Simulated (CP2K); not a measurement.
**C2H2AlF (SMILES F[C]1=[CH][AlH]1), step by step**

Wanted: a geometry optimisation (PM3), then molecular dynamics (PM3) of C2H2AlF. 

The results are computed with CP2K 2026.2.

4 further runs of the same task are left out: 1 that didn't finish, 3 set aside as unsound or not needed.

### Step 1. The system as given

The species is C2H2AlF (6 atoms), meant as a singlet with charge 0. SMILES: `F[C]1=[CH][AlH]1`. The shape comes from GFN2-xTB, which is rough for such elements, and wasn't checked as a minimum. The run starts from this shape.

Bond lengths: F1–C2 1.359 Å, C2–C3 1.388 Å, C2–Al4 1.943 Å, C3–Al4 1.934 Å, C3–H5 1.086 Å, Al4–H6 1.561 Å. Angles: F1–C2–C3 121.5°, F1–C2–Al4 169.8°, C3–C2–Al4 68.7°, C2–C3–Al4 69.4°, C2–Al4–C3 42.0°, C2–C3–H5 126.3°, Al4–C3–H5 164.4°, C2–Al4–H6 158.2°, C3–Al4–H6 159.8°.

### Step 2. A structure relaxation at PM3 (run 1)

The input, molecule.xyz:

```xyz
6

F      0.033970    -1.993140     0.896860
C     -0.179460    -0.765740     0.353830
C      0.874940     0.042950    -0.047280
Al    -0.818980     0.913620    -0.384800
H      1.932160    -0.197340     0.022340
H     -1.842620     1.999650    -0.840960
```

The input, job.inp:

```
&GLOBAL
  PROJECT_NAME job
  RUN_TYPE GEO_OPT
  PRINT_LEVEL LOW
&END GLOBAL

&FORCE_EVAL
  METHOD QS
  &DFT
    &QS
      METHOD PM3
      EPS_DEFAULT 1.0E-10
      &SE
        &COULOMB
          CUTOFF [angstrom] 50
          RC_RANGE [angstrom] 0
        &END COULOMB
        &EXCHANGE
          CUTOFF [angstrom] 50
          RC_RANGE [angstrom] 0
        &END EXCHANGE
      &END SE
    &END QS
    &POISSON
      PERIODIC NONE
      POISSON_SOLVER ANALYTIC
    &END POISSON
    &SCF
      SCF_GUESS ATOMIC
      EPS_SCF 1.0E-07
      MAX_SCF 100
      ADDED_MOS 2
      &DIAGONALIZATION
        ALGORITHM STANDARD
      &END DIAGONALIZATION
      &MIXING
        METHOD DIRECT_P_MIXING
        ALPHA 0.4
      &END MIXING
    &END SCF
    &PRINT
      &MOMENTS
        PERIODIC F
        REFERENCE COM
        MAX_MOMENT 1
      &END MOMENTS
      &MULLIKEN OFF
      &END MULLIKEN
      &HIRSHFELD OFF
      &END HIRSHFELD
    &END PRINT
  &END DFT
  &SUBSYS
    &CELL
      ABC 19.8 20 17.7
      PERIODIC NONE
    &END CELL
    &TOPOLOGY
      COORD_FILE_NAME molecule.xyz
      COORD_FILE_FORMAT XYZ
      &CENTER_COORDINATES
      &END CENTER_COORDINATES
    &END TOPOLOGY
  &END SUBSYS
&END FORCE_EVAL

&MOTION
  &GEO_OPT
    OPTIMIZER BFGS
    MAX_ITER 100
    MAX_FORCE 4.5E-04
    RMS_FORCE 3.0E-04
  &END GEO_OPT
  &PRINT
    &TRAJECTORY
      &EACH
        GEO_OPT 1
      &END EACH
    &END TRAJECTORY
    &FORCES ON
      &EACH
        GEO_OPT 1
      &END EACH
    &END FORCES
    &RESTART OFF
    &END RESTART
    &RESTART_HISTORY OFF
    &END RESTART_HISTORY
  &END PRINT
&END MOTION
```

Command:

```console
$ OMP_NUM_THREADS=1 cp2k.psmp -i job.inp > job.out 2>&1
```

Standard output:

```text
CP2K| version string:                                       CP2K version 2026.2
 CP2K| Input file name                                                   job.inp

 GLOBAL| Basis set file name                                           BASIS_SET
 GLOBAL| Potential file name                                           POTENTIAL
 GLOBAL| Coordinate file name                                       molecule.xyz
 GLOBAL| Method name                                                        CP2K
 GLOBAL| Project name                                                        job
 GLOBAL| Run type                                                        GEO_OPT
 GLOBAL| FFT library                                                       FFTW3
 GLOBAL| Diagonalization library                                       ScaLAPACK
 GLOBAL| Global print level                                                  LOW
 GLOBAL| Total number of message passing processes                             1
 GLOBAL| Number of threads for this process                                    1
 GLOBAL| CPU model name                                                  UNKNOWN

 GENERATE|  Preliminary Number of Bonds generated:                             0
 GENERATE|  Achieved consistency in connectivity generation.

                                   2008 - 2015

 SEMIEMPIRICAL|                             Coulomb Integral cutoff/taper values
 SEMIEMPIRICAL| Cutoff [a.u.]                                             94.486
 SEMIEMPIRICAL| Taper  [a.u.]                                             94.486
 SEMIEMPIRICAL| Range  [a.u.]                                              0.000

 SEMIEMPIRICAL|                            Exchange Integral cutoff/taper values
 SEMIEMPIRICAL| Cutoff [a.u.]                                             94.486
 SEMIEMPIRICAL| Taper  [a.u.]                                             94.486
 SEMIEMPIRICAL| Range  [a.u.]                                              0.000

 TOTAL NUMBERS AND MAXIMUM NUMBERS

  Total number of            - Atomic kinds:                                   4
                             - Atoms:                                          6
                             - Shell sets:                                    10
                             - Shells:                                        10
                             - Primitive Cartesian functions:                 60
                             - Cartesian basis functions:                     18
                             - Spherical basis functions:                     18

  Maximum angular momentum of the orbital basis functions:                     1

 SCF PARAMETERS         Density guess:                                    ATOMIC
                        --------------------------------------------------------
                        max_scf:                                             100
                        max_scf_history:                                       0
                        max_diis:                                              4
                        --------------------------------------------------------
                        eps_scf:                                        1.00E-07
                        eps_scf_history:                                0.00E+00
                        eps_diis:                                       1.00E-01
                        eps_eigval:                                     1.00E-05
                        --------------------------------------------------------
                        level_shift [a.u.]:                             0.000000
                        added MOs                                         2    0
                        --------------------------------------------------------
                        Mixing method:                           DIRECT_P_MIXING
                        --------------------------------------------------------
                        No outer SCF

 BFGS| Use rational function optimization for step estimation:                NO
 BFGS| Use model Hessian for initial guess:                                  YES
 BFGS| Restart Hessian:                                                       NO
 BFGS| Trust radius:                                                       0.472

 *******************************************************************************
 ***                     STARTING GEOMETRY OPTIMIZATION                      ***
 ***                                   BFGS                                  ***
 *******************************************************************************

 Extrapolation method: initial_guess

 Number of electrons:                                                         20
 Number of occupied orbitals:                                                 10
 Number of molecular orbitals:                                                12

 Number of orbital functions:                                                 18
 Number of independent orbital functions:                                     18

 SCF WAVEFUNCTION OPTIMIZATION

[... 26 lines left out ...]
  *** SCF run converged in    23 steps ***
[... 13 lines left out ...]
 SE_DIPOLE| Moment [Debye]         -0.18760897      -0.88076991       0.40731643
[... 58 lines left out ...]
  Total energy [eV]:                                         -753.87020071285190
[... 7 lines left out ...]
 SE_DIPOLE| Derivative [a.u.]       0.00000000       0.00000000       0.00000000
[... 21 lines left out ...]
 OPT| RMS step size is converged                                              NO
[... 26 lines left out ...]
  Step     Update method      Time    Convergence         Total energy    Change
[... 33 lines left out ...]
 SE_DIPOLE| Moment [a.u.]          -0.20614005      -0.15201618       0.07410589
[... 19 lines left out ...]
 OPT| Maximum step size is converged                                          NO
[... 10 lines left out ...]
 OPT| Convergence limit for RMS gradient                            0.0003000000
[... 51 lines left out ...]
  Heat of formation [kcal/mol]:                                58.55857374920252
[... 11 lines left out ...]
 OPT| Total energy [hartree]                                      -27.7110097542
[... 17 lines left out ...]
 OPT| Convergence limit for maximum gradient                        0.0004500000
[... 45 lines left out ...]
  *** SCF run converged in    19 steps ***
[... 13 lines left out ...]
 SE_DIPOLE| Moment [Debye]         -0.65051246      -0.31742127       0.16409003
[... 21 lines left out ...]
 OPT| Convergence limit for RMS step size                           0.0015000000
[... 8 lines left out ...]
 OPT| RMS gradient is converged                                               NO
[... 53 lines left out ...]
 SE_DIPOLE| Dipole type                                             non-periodic
[... 19 lines left out ...]
 OPT| Convergence limit for maximum step size                       0.0030000000
[... 8 lines left out ...]
 OPT| Maximum gradient is converged                                           NO
[... 51 lines left out ...]
  Total energy [eV]:                                         -754.06630067141680
[... 7 lines left out ...]
 SE_DIPOLE| Derivative [a.u.]       0.00000000       0.00000000       0.00000000
[... 21 lines left out ...]
 OPT| RMS step size is converged                                              NO
[... 26 lines left out ...]
  Step     Update method      Time    Convergence         Total energy    Change
[... 32 lines left out ...]
 SE_DIPOLE| Moment [a.u.]          -0.28188281      -0.11698933       0.06226331
[... 19 lines left out ...]
 OPT| Maximum step size is converged                                          NO
[... 10 lines left out ...]
 OPT| Convergence limit for RMS gradient                            0.0003000000
[... 48 lines left out ...]
  Heat of formation [kcal/mol]:                                58.28758708715389
[... 11 lines left out ...]
 OPT| Total energy [hartree]                                      -27.7114415990
[... 17 lines left out ...]
 OPT| Convergence limit for maximum gradient                        0.0004500000
[... 42 lines left out ...]
  *** SCF run converged in    16 steps ***
[... 13 lines left out ...]
 SE_DIPOLE| Moment [Debye]         -0.72451152      -0.29550041       0.15775432
[... 21 lines left out ...]
 OPT| Convergence limit for RMS step size                           0.0015000000
[... 8 lines left out ...]
 OPT| RMS gradient is converged                                              YES
[... 48 lines left out ...]
 SE_DIPOLE| Dipole type                                             non-periodic
[... 19 lines left out ...]
 OPT| Convergence limit for maximum step size                       0.0030000000
[... 8 lines left out ...]
 OPT| Maximum gradient is converged                                          YES
[... 47 lines left out ...]
  Total energy [eV]:                                         -754.06674244103817
[... 7 lines left out ...]
 SE_DIPOLE| Derivative [a.u.]       0.00000000       0.00000000       0.00000000
[... 1 line left out ...]
 ENERGY| Total FORCE_EVAL ( QS ) energy [hartree]            -27.711444093254158

 OPT| **************************************************************************
 OPT| Step number                                                             11
 OPT| Optimization method                                                   BFGS
 OPT| Total energy [hartree]                                      -27.7114440933
 OPT| Effective energy change [hartree]                            -0.0000003160
 OPT| Predicted energy change [hartree]                            -0.0000002515
 OPT| Scaling factor                                                0.0000000000
 OPT| Step size                                                     0.0019334076
 OPT| Trust radius                                                  0.4724315332
 OPT| Decrease in energy                                                     YES
 OPT| Used time [s]                                                        0.030
 OPT|
 OPT| Maximum step size                                             0.0019334076
 OPT| Convergence limit for maximum step size                       0.0030000000
 OPT| Maximum step size is converged                                         YES
 OPT|
 OPT| RMS step size                                                 0.0008626122
 OPT| Convergence limit for RMS step size                           0.0015000000
 OPT| RMS step size is converged                                             YES
 OPT|
 OPT| Maximum gradient                                              0.0001383954
 OPT| Convergence limit for maximum gradient                        0.0004500000
 OPT| Maximum gradient is converged                                          YES
 OPT|
 OPT| RMS gradient                                                  0.0000457749
 OPT| Convergence limit for RMS gradient                            0.0003000000
 OPT| RMS gradient is converged                                              YES
 OPT| **************************************************************************
 OPT| Estimated peak process memory after this step [MiB]                    139

 *******************************************************************************
 ***                    GEOMETRY OPTIMIZATION COMPLETED                      ***
 *******************************************************************************

 write_final_structure: Optimization converged, writing XYZ file gladly:
  job-FINAL-1_11.xyz

 write_final_structure: Optimization converged, writing CIF file gladly:
  job-FINAL-1_11.cif

 write_final_structure: Done!

                    Reevaluating energy at the minimum

 Extrapolation method: ASPC

 Number of electrons:                                                         20
 Number of occupied orbitals:                                                 10
 Number of molecular orbitals:                                                12

 Number of orbital functions:                                                 18
 Number of independent orbital functions:                                     18

 SCF WAVEFUNCTION OPTIMIZATION

  Step     Update method      Time    Convergence         Total energy    Change
  ------------------------------------------------------------------------------
     1 P_Mix/Diag. 0.40E+00    0.0     0.00026426       -27.7114439073 -2.77E+01
     2 P_Mix/Diag. 0.40E+00    0.0     0.00020650       -27.7114439568 -4.95E-08
     3 DIIS/Diag.  0.24E-04    0.0     0.00028981       -27.7114439961 -3.92E-08
     4 DIIS/Diag.  0.52E-05    0.0     0.00001040       -27.7114440927 -9.66E-08
     5 DIIS/Diag.  0.81E-05    0.0     0.00002893       -27.7114440918  9.20E-10
     6 DIIS/Diag.  0.12E-05    0.0     0.00000513       -27.7114440932 -1.47E-09
     7 DIIS/Diag.  0.65E-06    0.0     0.00000100       -27.7114440933 -3.27E-11
     8 DIIS/Diag.  0.26E-06    0.0     0.00000030       -27.7114440933 -2.96E-12
     9 DIIS/Diag.  0.21E-06    0.0     0.00000017       -27.7114440933 -2.77E-13
    10 DIIS/Diag.  0.18E-06    0.0     0.00000076       -27.7114440933 -1.78E-13
    11 DIIS/Diag.  0.78E-07    0.0     0.00000030       -27.7114440933 -5.19E-13
    12 DIIS/Diag.  0.12E-06    0.0     0.00000015       -27.7114440933  1.42E-13
    13 DIIS/Diag.  0.10E-06    0.0     0.00000013       -27.7114440933 -7.82E-14
    14 DIIS/Diag.  0.87E-07    0.0     0.00000013       -27.7114440933 -5.68E-14
    15 DIIS/Diag.  0.74E-07    0.0     0.00000003       -27.7114440933 -4.26E-14

  *** SCF run converged in    15 steps ***

  Core-core repulsion energy [eV]:                            912.12076801617138
  Core Hamiltonian energy [eV]:                             -1238.23438682993083
  Two-electron integral energy [eV]:                         -855.90624725455791
  Electronic energy [eV]:                                   -1666.18751045720978

  Total energy [eV]:                                         -754.06674244103851

  Atomic reference energy [eV]:                               756.59426336988565
  Heat of formation [kcal/mol]:                                58.28602189379600

 SE_DIPOLE| Dipole type                                             non-periodic
 SE_DIPOLE| Moment [a.u.]          -0.28584398      -0.11680161       0.06238927
 SE_DIPOLE| Moment [Debye]         -0.72654287      -0.29688006       0.15857769
 SE_DIPOLE| Derivative [a.u.]       0.00000000       0.00000000       0.00000000

 ENERGY| Total FORCE_EVAL ( QS ) energy [hartree]            -27.711444093254158

 MEMORY| Estimated peak process memory [MiB]                                 139

 -------------------------------------------------------------------------------
 -                                                                             -
 -                                T I M I N G                                  -
 -                                                                             -
 -------------------------------------------------------------------------------
 SUBROUTINE                       CALLS  ASD         SELF TIME        TOTAL TIME
                                MAXIMUM       AVERAGE  MAXIMUM  AVERAGE  MAXIMUM
 CP2K                                 1  1.0    0.003    0.003    0.479    0.479
 cp_geo_opt                           1  2.0    0.000    0.000    0.467    0.467
 geoopt_bfgs                          1  3.0    0.003    0.003    0.467    0.467
 cp_eval_at                          13  4.0    0.002    0.002    0.459    0.459
 qs_energies                         13  5.9    0.001    0.001    0.437    0.437
 qs_forces                           12  5.0    0.001    0.001    0.428    0.428
 scf_env_do_scf                      13  6.9    0.001    0.001    0.407    0.407
 scf_env_do_scf_inner_loop          233  7.9    0.024    0.024    0.406    0.406
 qs_scf_new_mos                     233  8.9    0.003    0.003    0.277    0.277
 calculate_dm_sparse                245  9.9    0.001    0.001    0.187    0.187
 cp_dbcsr_plus_fm_fm_t              245 10.9    0.003    0.003    0.185    0.185
 dbcsr_multiply_generic             245 11.9    0.008    0.008    0.140    0.140
 rebuild_ks_matrix                  245  9.8    0.001    0.001    0.084    0.084
 build_se_fock_matrix               245 10.8    0.003    0.003    0.084    0.084
 qs_ks_update_qs_env                233  8.9    0.001    0.001    0.082    0.082
 -------------------------------------------------------------------------------

 -------------------------------------------------------------------------------
```

Wall time 0.87 s (1 thread of Arm Neoverse N1, shared host); peak memory 0.14 GiB.

Step by step:

```csv
step,energy from the first frame kept (eV),largest force (eV/Å)
1,0.0000,1.8089
2,-0.1481,2.1032
3,-0.1847,0.6322
4,-0.1937,0.1813
5,-0.1955,0.1328
6,-0.1961,0.0908
7,-0.1964,0.0395
8,-0.1965,0.0188
9,-0.1965,0.0188
10,-0.1965,0.0169
11,-0.1965,0.0078
12,-0.1965,0.0078
```

After the run. Bond lengths: F1–C2 1.308 Å, C2–C3 1.348 Å, C2–Al4 1.770 Å, C3–Al4 1.796 Å, C3–H5 1.071 Å, Al4–H6 1.535 Å. Angles: F1–C2–C3 133.4°, F1–C2–Al4 157.8°, C3–C2–Al4 68.8°, C2–C3–Al4 66.8°, C2–Al4–C3 44.4°, C2–C3–H5 137.1°, Al4–C3–H5 156.1°, C2–Al4–H6 160.2°, C3–Al4–H6 155.4°.

(Continued in part 2 of 2.)
